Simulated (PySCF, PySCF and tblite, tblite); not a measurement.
# C4H10BO3−: a scan of pseudorotation, part 3 of 4

PySCF and tblite. Atoms count from 0.

## 13. Shieldings, coordinate held at 324: PBE0/pcSseg-1

Job settings and geometry (Å):

```
{"job": {"kind": "nmr", "xc": "PBE0", "basis": "pcSseg-1", "every": 2, "pop": false}, "charge": -1, "multiplicity": 1}
C      2.481611     0.417375     0.518501
O      2.299830    -0.867527     0.039151
B      0.922836    -1.250786    -0.361626
O      0.373107    -0.415321    -1.495326
C     -0.546466     0.477255    -0.991698
C     -0.993894    -0.063023     0.391893
C     -2.406407    -0.671226     0.328466
O     -0.064677    -1.014133     0.760409
H      3.512420     0.507453     0.892554
H      2.336437     1.180911    -0.265299
H      1.792598     0.651086     1.345662
H      0.990582    -2.410472    -0.678988
H     -0.109479     1.492089    -0.876273
H     -1.402988     0.565207    -1.685001
H     -1.011084     0.761997     1.137734
H     -2.418423    -1.450109    -0.429705
H     -3.146404     0.091975     0.085386
H     -2.653528    -1.117293     1.290248
```

The log of the run:

```text
coarse grid: 14888 points
cycle   1  E = -408.2676869237  dE =  1.011e+00  |g| = 1.080e+00  |ddm| = 3.568e+00
cycle   2  E = -407.9207763447  dE =  3.469e-01  |g| = 1.737e+00  |ddm| = 3.966e+00
cycle   3  E = -408.5024949191  dE = -5.817e-01  |g| = 1.180e-01  |ddm| = 2.878e+00
cycle   4  E = -408.5045561993  dE = -2.061e-03  |g| = 6.787e-02  |ddm| = 1.342e-01
cycle   5  E = -408.5056190206  dE = -1.063e-03  |g| = 1.337e-02  |ddm| = 6.472e-02
cycle   6  E = -408.5056446271  dE = -2.561e-05  |g| = 5.896e-03  |ddm| = 1.437e-02
cycle   7  E = -408.5056506799  dE = -6.053e-06  |g| = 6.812e-04  |ddm| = 5.319e-03
final grid: 143384 points
cycle   8  E = -408.5824796176  dE = -5.474e-05  |g| = 1.401e-02  |ddm| = 3.267e-02
cycle   9  E = -408.5824443262  dE =  3.529e-05  |g| = 1.983e-02  |ddm| = 2.207e-02
cycle  10  E = -408.5825158119  dE = -7.149e-05  |g| = 1.337e-03  |ddm| = 1.451e-02
cycle  11  E = -408.5825162201  dE = -4.083e-07  |g| = 1.979e-04  |ddm| = 1.906e-03
cycle  12  E = -408.5825162283  dE = -8.127e-09  |g| = 7.145e-05  |ddm| = 2.455e-04
cycle  13  E = -408.5825162293  dE = -1.016e-09  |g| = 2.453e-05  |ddm| = 7.763e-05
cycle  14  E = -408.5825162294  dE = -1.027e-10  |g| = 7.947e-06  |ddm| = 2.597e-05
converged SCF energy = -408.5825162294

GIAO shielding tensors (ppm)
atom      isotropic    diamagn.    paramagn.     s11        s22        s33       span
  0 C      135.262     244.193    -108.931    109.142    114.928    181.717     72.575
  1 O      286.997     394.492    -107.495    226.498    303.314    331.179    104.681
  2 B       94.668     187.055     -92.387     81.669    100.927    101.407     19.738
  3 O      281.237     398.221    -116.983    219.076    259.882    364.754    145.678
  4 C      108.715     245.531    -136.816     82.704     97.670    145.770     63.066
  5 C      109.903     242.539    -132.636     82.949     95.801    150.958     68.009
  6 C      157.468     249.010     -91.542    134.980    153.631    183.792     48.812
  7 O      254.880     398.554    -143.674    213.067    257.413    294.161     81.094
  8 H       28.549      28.561      -0.013     23.919     26.608     35.118     11.199
  9 H       28.227      30.852      -2.625     24.073     26.611     33.997      9.924
 10 H       28.002      31.378      -3.376     23.883     27.320     32.804      8.921
 11 H       28.551      31.115      -2.564     25.495     27.537     32.620      7.125
 12 H       27.362      32.074      -4.713     23.645     26.181     32.259      8.614
 13 H       28.164      31.347      -3.183     24.511     26.961     33.018      8.507
 14 H       27.496      32.082      -4.585     23.389     27.271     31.829      8.441
 15 H       30.765      30.930      -0.164     27.289     30.058     34.949      7.661
 16 H       31.525      30.644       0.881     27.711     29.159     37.705      9.994
 17 H       30.750      30.159       0.591     26.953     28.980     36.316      9.363
```

Wall time 23 s (1 thread of Arm Neoverse V1, shared host); peak memory 0.86 GiB.

In short: HOMO -1.85 eV, LUMO 5.23 eV.

## 14. Couplings, coordinate held at 0: B3LYP/6-31G*+pcJ-1

Job settings and geometry (Å):

```
{"job": {"kind": "j", "xc": "B3LYP", "basis": {"default": "6-31G*", "H": "pcJ-1"}, "nuclei": ["H"], "every": 4, "pop": false}, "charge": -1, "multiplicity": 1}
C      2.582370     0.365748     0.454600
O      2.272010    -0.930487     0.076973
B      0.859085    -1.190243    -0.269843
O      0.360500    -0.326037    -1.413652
C     -0.578621     0.560111    -0.934757
C     -1.066118     0.002455     0.424354
C     -2.392123    -0.764095     0.262378
O     -0.055035    -0.816241     0.881590
H      3.626630     0.388635     0.799170
H      2.481018     1.075277    -0.384037
H      1.936534     0.718737     1.273285
H      0.799944    -2.360694    -0.561247
H     -0.143273     1.572497    -0.788656
H     -1.411216     0.657903    -1.654987
H     -1.230859     0.827096     1.149708
H     -2.257178    -1.537097    -0.489553
H     -3.193171    -0.088889    -0.041362
H     -2.658180    -1.236623     1.206256
```

The log of the run:

```text
coarse grid: 14888 points
cycle   1  E = -408.8765709150  dE =  1.009e+00  |g| = 1.165e+00  |ddm| = 3.619e+00
cycle   2  E = -408.3012122813  dE =  5.754e-01  |g| = 2.045e+00  |ddm| = 4.355e+00
cycle   3  E = -409.1586271260  dE = -8.574e-01  |g| = 1.599e-01  |ddm| = 3.338e+00
cycle   4  E = -409.1624597357  dE = -3.833e-03  |g| = 9.932e-02  |ddm| = 2.256e-01
cycle   5  E = -409.1647436685  dE = -2.284e-03  |g| = 2.129e-02  |ddm| = 9.749e-02
cycle   6  E = -409.1648178594  dE = -7.419e-05  |g| = 8.091e-03  |ddm| = 2.262e-02
cycle   7  E = -409.1648305460  dE = -1.269e-05  |g| = 9.762e-04  |ddm| = 7.658e-03
cycle   8  E = -409.1648307312  dE = -1.851e-07  |g| = 3.881e-04  |ddm| = 1.289e-03
final grid: 143384 points
cycle   9  E = -409.0985982357  dE = -5.398e-05  |g| = 6.201e-03  |ddm| = 2.585e-02
cycle  10  E = -409.0985934715  dE =  4.764e-06  |g| = 7.638e-03  |ddm| = 1.222e-02
cycle  11  E = -409.0986080814  dE = -1.461e-05  |g| = 6.300e-04  |ddm| = 6.740e-03
cycle  12  E = -409.0986081368  dE = -5.545e-08  |g| = 3.394e-04  |ddm| = 8.637e-04
cycle  13  E = -409.0986081582  dE = -2.133e-08  |g| = 4.692e-05  |ddm| = 3.345e-04
cycle  14  E = -409.0986081585  dE = -3.424e-10  |g| = 2.376e-05  |ddm| = 6.046e-05
converged SCF energy = -409.0986081585

Indirect spin-spin couplings (Hz)
  i      j    bonds     total        FC       PSO       DSO        SD
  8 H    9 H    2     -9.193    -8.767     1.757    -2.184         -
  8 H   10 H    2     -9.536    -9.101     1.727    -2.162         -
  8 H   11 H    4     -0.789    -0.300     1.101    -1.590         -
  8 H   13 H    6     -0.210     0.210     0.916    -1.336         -
  8 H   14 H    6     -0.249    -0.003     0.514    -0.760         -
  8 H   15 H    7     -0.282     0.016     0.671    -0.970         -
  8 H   16 H    7     -0.296    -0.010     0.655    -0.941         -
  8 H   17 H    7     -0.247     0.012     0.580    -0.838         -
  9 H   10 H    2     -8.772    -8.467     1.518    -1.823         -
  9 H   11 H    4     -1.114    -0.608     0.934    -1.440         -
  9 H   12 H    6      0.621    -0.013    -1.509     2.143         -
  9 H   15 H    7     -0.225     0.002     0.540    -0.767         -
  9 H   16 H    7     -0.204    -0.004     0.482    -0.682         -
  9 H   17 H    7     -0.263     0.002     0.624    -0.889         -
 10 H   11 H    4     -1.131    -0.607     0.926    -1.450         -
 10 H   12 H    6      0.500     0.109    -0.930     1.321         -
 10 H   13 H    6     -0.319     0.013     0.692    -1.024         -
 10 H   14 H    6      0.415     0.040    -0.929     1.304         -
 10 H   15 H    7     -0.223     0.008     0.556    -0.787         -
 10 H   16 H    7     -0.193    -0.013     0.434    -0.614         -
 11 H   12 H    4     -0.373     0.245     1.236    -1.855         -
 11 H   13 H    4     -0.738    -0.349     0.793    -1.182         -
 11 H   14 H    4     -0.549     0.060     1.265    -1.874         -
 11 H   15 H    5      0.509     0.185    -0.792     1.116         -
 11 H   16 H    5     -0.283     0.030     0.691    -1.003         -
 11 H   17 H    5     -0.163    -0.060     0.213    -0.316         -
 12 H   13 H    2     -5.923    -5.721     1.353    -1.555         -
 12 H   14 H    3      7.103     6.724    -0.556     0.935         -
 12 H   15 H    4     -0.598    -0.094     1.114    -1.618         -
 12 H   16 H    4     -0.158     0.052     0.494    -0.704         -
 12 H   17 H    4      1.326     1.809     1.164    -1.647         -
 13 H   14 H    3      0.702     1.047     0.814    -1.159         -
 13 H   15 H    4      0.162    -0.177    -0.710     1.049         -
 13 H   16 H    4      0.844     0.358    -1.001     1.487         -
 13 H   17 H    4      0.563     0.999     1.047    -1.483         -
 14 H   15 H    3     11.820    12.692     1.736    -2.608         -
 14 H   16 H    3      2.531     2.463     0.108    -0.040         -
 14 H   17 H    3      3.396     3.426     0.220    -0.251         -
 15 H   16 H    2    -11.459   -11.033     2.030    -2.456         -
 15 H   17 H    2    -12.582   -12.202     1.968    -2.348         -
 16 H   17 H    2    -11.259   -10.843     2.137    -2.554         -
```

It took 32 s on 1 thread of Arm Neoverse V1, shared host; peak memory 0.98 GiB.

In short: HOMO -1.33 eV, LUMO 5.17 eV.

## 15. Couplings, coordinate held at 72: B3LYP/6-31G*+pcJ-1

Job settings and geometry (Å):

```
{"job": {"kind": "j", "xc": "B3LYP", "basis": {"default": "6-31G*", "H": "pcJ-1"}, "nuclei": ["H"], "every": 4, "pop": false}, "charge": -1, "multiplicity": 1}
C      2.708997     0.278754     0.539125
O      2.290942    -0.963469     0.083290
B      0.881471    -1.060899    -0.308276
O      0.507527    -0.022426    -1.352629
C     -0.688780     0.563134    -1.013333
C     -1.098261     0.032940     0.389744
C     -2.407164    -0.776015     0.316490
O     -0.048562    -0.733144     0.844784
H      3.769838     0.204970     0.817118
H      2.600942     1.052341    -0.236700
H      2.135581     0.604493     1.420390
H      0.720071    -2.194002    -0.718377
H     -0.584598     1.667009    -0.996033
H     -1.472994     0.319151    -1.758862
H     -1.262781     0.882284     1.086930
H     -2.266107    -1.608679    -0.367591
H     -3.228730    -0.149732    -0.033407
H     -2.649806    -1.171741     1.301278
```

The log of the run:

```text
coarse grid: 14888 points
cycle   1  E = -408.8770635735  dE =  1.010e+00  |g| = 1.165e+00  |ddm| = 3.614e+00
cycle   2  E = -408.2941198152  dE =  5.829e-01  |g| = 2.052e+00  |ddm| = 4.362e+00
cycle   3  E = -409.1578134622  dE = -8.637e-01  |g| = 1.722e-01  |ddm| = 3.361e+00
cycle   4  E = -409.1622774287  dE = -4.464e-03  |g| = 1.068e-01  |ddm| = 2.457e-01
cycle   5  E = -409.1647854696  dE = -2.508e-03  |g| = 2.458e-02  |ddm| = 1.031e-01
cycle   6  E = -409.1648862617  dE = -1.008e-04  |g| = 7.928e-03  |ddm| = 2.406e-02
cycle   7  E = -409.1648990742  dE = -1.281e-05  |g| = 9.257e-04  |ddm| = 7.912e-03
cycle   8  E = -409.1648992346  dE = -1.604e-07  |g| = 4.483e-04  |ddm| = 1.299e-03
final grid: 143384 points
cycle   9  E = -409.0980800118  dE = -5.402e-05  |g| = 6.498e-03  |ddm| = 2.646e-02
cycle  10  E = -409.0980751636  dE =  4.848e-06  |g| = 7.905e-03  |ddm| = 1.293e-02
cycle  11  E = -409.0980908468  dE = -1.568e-05  |g| = 6.162e-04  |ddm| = 7.046e-03
cycle  12  E = -409.0980908945  dE = -4.773e-08  |g| = 3.645e-04  |ddm| = 8.527e-04
cycle  13  E = -409.0980909190  dE = -2.447e-08  |g| = 4.386e-05  |ddm| = 3.556e-04
cycle  14  E = -409.0980909193  dE = -3.056e-10  |g| = 2.215e-05  |ddm| = 5.861e-05
converged SCF energy = -409.0980909193

Indirect spin-spin couplings (Hz)
  i      j    bonds     total        FC       PSO       DSO        SD
  8 H    9 H    2     -8.998    -8.545     1.796    -2.249         -
  8 H   10 H    2     -9.052    -8.599     1.785    -2.238         -
  8 H   11 H    4     -0.944    -0.456     1.102    -1.590         -
  8 H   12 H    6     -0.266     0.001     0.543    -0.811         -
  8 H   13 H    6     -0.424    -0.007     0.908    -1.326         -
  8 H   14 H    6     -0.265    -0.001     0.545    -0.809         -
  8 H   15 H    7     -0.275     0.008     0.626    -0.908         -
  8 H   16 H    7     -0.294    -0.009     0.646    -0.931         -
  8 H   17 H    7     -0.247     0.001     0.548    -0.796         -
  9 H   10 H    2     -9.301    -8.979     1.566    -1.889         -
  9 H   11 H    4     -1.130    -0.629     0.912    -1.413         -
  9 H   12 H    6      0.313     0.028    -0.743     1.027         -
  9 H   13 H    6     -0.319    -0.030     0.611    -0.899         -
  9 H   15 H    7     -0.235     0.002     0.540    -0.777         -
  9 H   16 H    7     -0.211    -0.001     0.488    -0.698         -
  9 H   17 H    7     -0.252    -0.001     0.578    -0.829         -
 10 H   11 H    4     -1.150    -0.630     0.947    -1.468         -
 10 H   13 H    6     -0.372    -0.003     0.780    -1.149         -
 10 H   14 H    6      0.308     0.033    -0.706     0.981         -
 10 H   15 H    7     -0.216     0.005     0.515    -0.736         -
 10 H   16 H    7     -0.206    -0.012     0.454    -0.649         -
 11 H   12 H    4     -0.958    -0.348     1.273    -1.883         -
 11 H   13 H    4     -0.254    -0.102     0.260    -0.412         -
 11 H   14 H    4     -0.267     0.336     1.268    -1.871         -
 11 H   15 H    5      0.581     0.185    -0.947     1.344         -
 11 H   16 H    5     -0.295    -0.019     0.616    -0.892         -
 11 H   17 H    5     -0.189    -0.064     0.266    -0.392         -
 12 H   13 H    2     -5.934    -5.724     1.367    -1.577         -
 12 H   14 H    3      8.098     7.699    -0.588     0.987         -
 12 H   15 H    4     -0.359     0.100     1.044    -1.503         -
 12 H   16 H    4     -0.269    -0.188     0.220    -0.301         -
 12 H   17 H    4      0.537     0.996     1.102    -1.561         -
 13 H   14 H    3      2.947     3.442     1.078    -1.573         -
 13 H   15 H    4      0.221    -0.254    -0.990     1.465         -
 13 H   16 H    4      0.592     0.119    -0.943     1.416         -
 13 H   17 H    4      0.500     0.928     1.039    -1.467         -
 14 H   15 H    3     11.490    12.364     1.748    -2.622         -
 14 H   16 H    3      2.193     2.150     0.162    -0.119         -
 14 H   17 H    3      3.713     3.713     0.162    -0.162         -
 15 H   16 H    2    -11.650   -11.224     2.042    -2.469         -
 15 H   17 H    2    -12.496   -12.107     1.983    -2.371         -
 16 H   17 H    2    -11.276   -10.849     2.141    -2.568         -
```

It took 33 s on 1 thread of Arm Neoverse V1, shared host; peak memory 0.94 GiB.

In short: HOMO -1.32 eV, LUMO 5.17 eV.

## 16. Couplings, coordinate held at 144: B3LYP/6-31G*+pcJ-1

Job settings and geometry (Å):

```
{"job": {"kind": "j", "xc": "B3LYP", "basis": {"default": "6-31G*", "H": "pcJ-1"}, "nuclei": ["H"], "every": 4, "pop": false}, "charge": -1, "multiplicity": 1}
C      2.608750     0.293465     0.666742
O      2.353321    -0.904204     0.014542
B      0.984133    -1.069554    -0.491787
O      0.591775     0.082642    -1.397958
C     -0.703782     0.437355    -1.110264
C     -1.007082    -0.056787     0.327069
C     -2.430980    -0.618380     0.449449
O     -0.051362    -1.005625     0.621224
H      3.659059     0.294412     0.990885
H      2.440537     1.157746     0.005993
H      1.967984     0.420551     1.553663
H      0.953056    -2.141275    -1.056873
H     -0.832075     1.530832    -1.200367
H     -1.413753    -0.043980    -1.818168
H     -0.920039     0.802082     1.033769
H     -2.536091    -1.476092    -0.210676
H     -3.160533     0.143661     0.173900
H     -2.618284    -0.941145     1.471866
```

The log of the run:

```text
coarse grid: 14888 points
cycle   1  E = -408.8797906655  dE =  1.013e+00  |g| = 1.164e+00  |ddm| = 3.611e+00
cycle   2  E = -408.2447950753  dE =  6.350e-01  |g| = 2.101e+00  |ddm| = 4.588e+00
cycle   3  E = -409.1586358569  dE = -9.138e-01  |g| = 1.937e-01  |ddm| = 3.633e+00
cycle   4  E = -409.1643968206  dE = -5.761e-03  |g| = 1.189e-01  |ddm| = 2.806e-01
cycle   5  E = -409.1673477438  dE = -2.951e-03  |g| = 2.910e-02  |ddm| = 1.148e-01
cycle   6  E = -409.1674950521  dE = -1.473e-04  |g| = 8.272e-03  |ddm| = 2.870e-02
cycle   7  E = -409.1675096704  dE = -1.462e-05  |g| = 9.992e-04  |ddm| = 8.668e-03
cycle   8  E = -409.1675098606  dE = -1.903e-07  |g| = 4.971e-04  |ddm| = 1.441e-03
final grid: 143384 points
cycle   9  E = -409.0997465460  dE = -5.722e-05  |g| = 6.211e-03  |ddm| = 2.854e-02
cycle  10  E = -409.0997425383  dE =  4.008e-06  |g| = 7.387e-03  |ddm| = 1.200e-02
cycle  11  E = -409.0997564369  dE = -1.390e-05  |g| = 4.798e-04  |ddm| = 6.584e-03
cycle  12  E = -409.0997564625  dE = -2.559e-08  |g| = 3.354e-04  |ddm| = 7.484e-04
cycle  13  E = -409.0997564834  dE = -2.094e-08  |g| = 4.587e-05  |ddm| = 3.328e-04
cycle  14  E = -409.0997564838  dE = -3.434e-10  |g| = 1.830e-05  |ddm| = 5.088e-05
converged SCF energy = -409.0997564838

Indirect spin-spin couplings (Hz)
  i      j    bonds     total        FC       PSO       DSO        SD
  8 H    9 H    2     -8.913    -8.460     1.787    -2.239         -
  8 H   10 H    2     -9.128    -8.686     1.767    -2.209         -
  8 H   11 H    4     -0.891    -0.397     1.113    -1.607         -
  8 H   12 H    6     -0.268     0.027     0.613    -0.907         -
  8 H   13 H    6     -0.414     0.013     0.934    -1.361         -
  8 H   14 H    6     -0.177     0.038     0.430    -0.645         -
  8 H   15 H    7     -0.282     0.010     0.651    -0.942         -
  8 H   16 H    7     -0.285    -0.014     0.617    -0.888         -
  8 H   17 H    7     -0.229     0.000     0.505    -0.734         -
  9 H   10 H    2     -9.305    -8.996     1.536    -1.845         -
  9 H   11 H    4     -1.132    -0.621     0.923    -1.434         -
  9 H   12 H    6      0.221     0.037    -0.515     0.699         -
  9 H   13 H    6     -0.386    -0.060     0.712    -1.038         -
  9 H   14 H    6      0.259     0.064    -0.502     0.696         -
  9 H   15 H    7     -0.251     0.003     0.580    -0.834         -
  9 H   16 H    7     -0.167     0.003     0.397    -0.567         -
  9 H   17 H    7     -0.211    -0.000     0.486    -0.697         -
 10 H   11 H    4     -1.138    -0.619     0.948    -1.467         -
 10 H   13 H    6     -0.382    -0.006     0.816    -1.192         -
 10 H   14 H    6      0.547     0.022    -1.268     1.792         -
 10 H   15 H    7     -0.207     0.006     0.494    -0.707         -
 10 H   16 H    7     -0.161    -0.010     0.355    -0.505         -
 11 H   12 H    4     -1.342    -0.739     1.245    -1.848         -
 11 H   13 H    4     -0.182    -0.178    -0.063     0.059         -
 11 H   14 H    4      0.224     0.824     1.255    -1.855         -
 11 H   15 H    5      0.280     0.136    -0.388     0.532         -
 11 H   16 H    5     -0.219     0.089     0.688    -0.996         -
 11 H   17 H    5     -0.255    -0.027     0.507    -0.735         -
 12 H   13 H    2     -6.264    -6.042     1.374    -1.596         -
 12 H   14 H    3      6.934     6.559    -0.510     0.885         -
 12 H   15 H    4     -0.222     0.138     0.863    -1.224         -
 12 H   17 H    4     -0.604    -0.174     1.020    -1.450         -
 13 H   14 H    3      6.937     7.626     1.391    -2.080         -
 13 H   15 H    4      0.265    -0.332    -1.241     1.838         -
 13 H   16 H    4      0.249    -0.063    -0.572     0.884         -
 14 H   15 H    3     10.856    11.715     1.749    -2.609         -
 14 H   16 H    3      1.711     1.676     0.154    -0.119         -
 14 H   17 H    3      4.215     4.188     0.091    -0.065         -
 15 H   16 H    2    -11.778   -11.341     2.056    -2.492         -
 15 H   17 H    2    -12.267   -11.864     2.020    -2.422         -
 16 H   17 H    2    -11.713   -11.282     2.147    -2.578         -
```

Wall time 33 s (1 thread of Arm Neoverse V1, shared host); peak memory 0.96 GiB.

This run: HOMO -1.39 eV, LUMO 5.16 eV.

(Continued in part 4 of 4.)
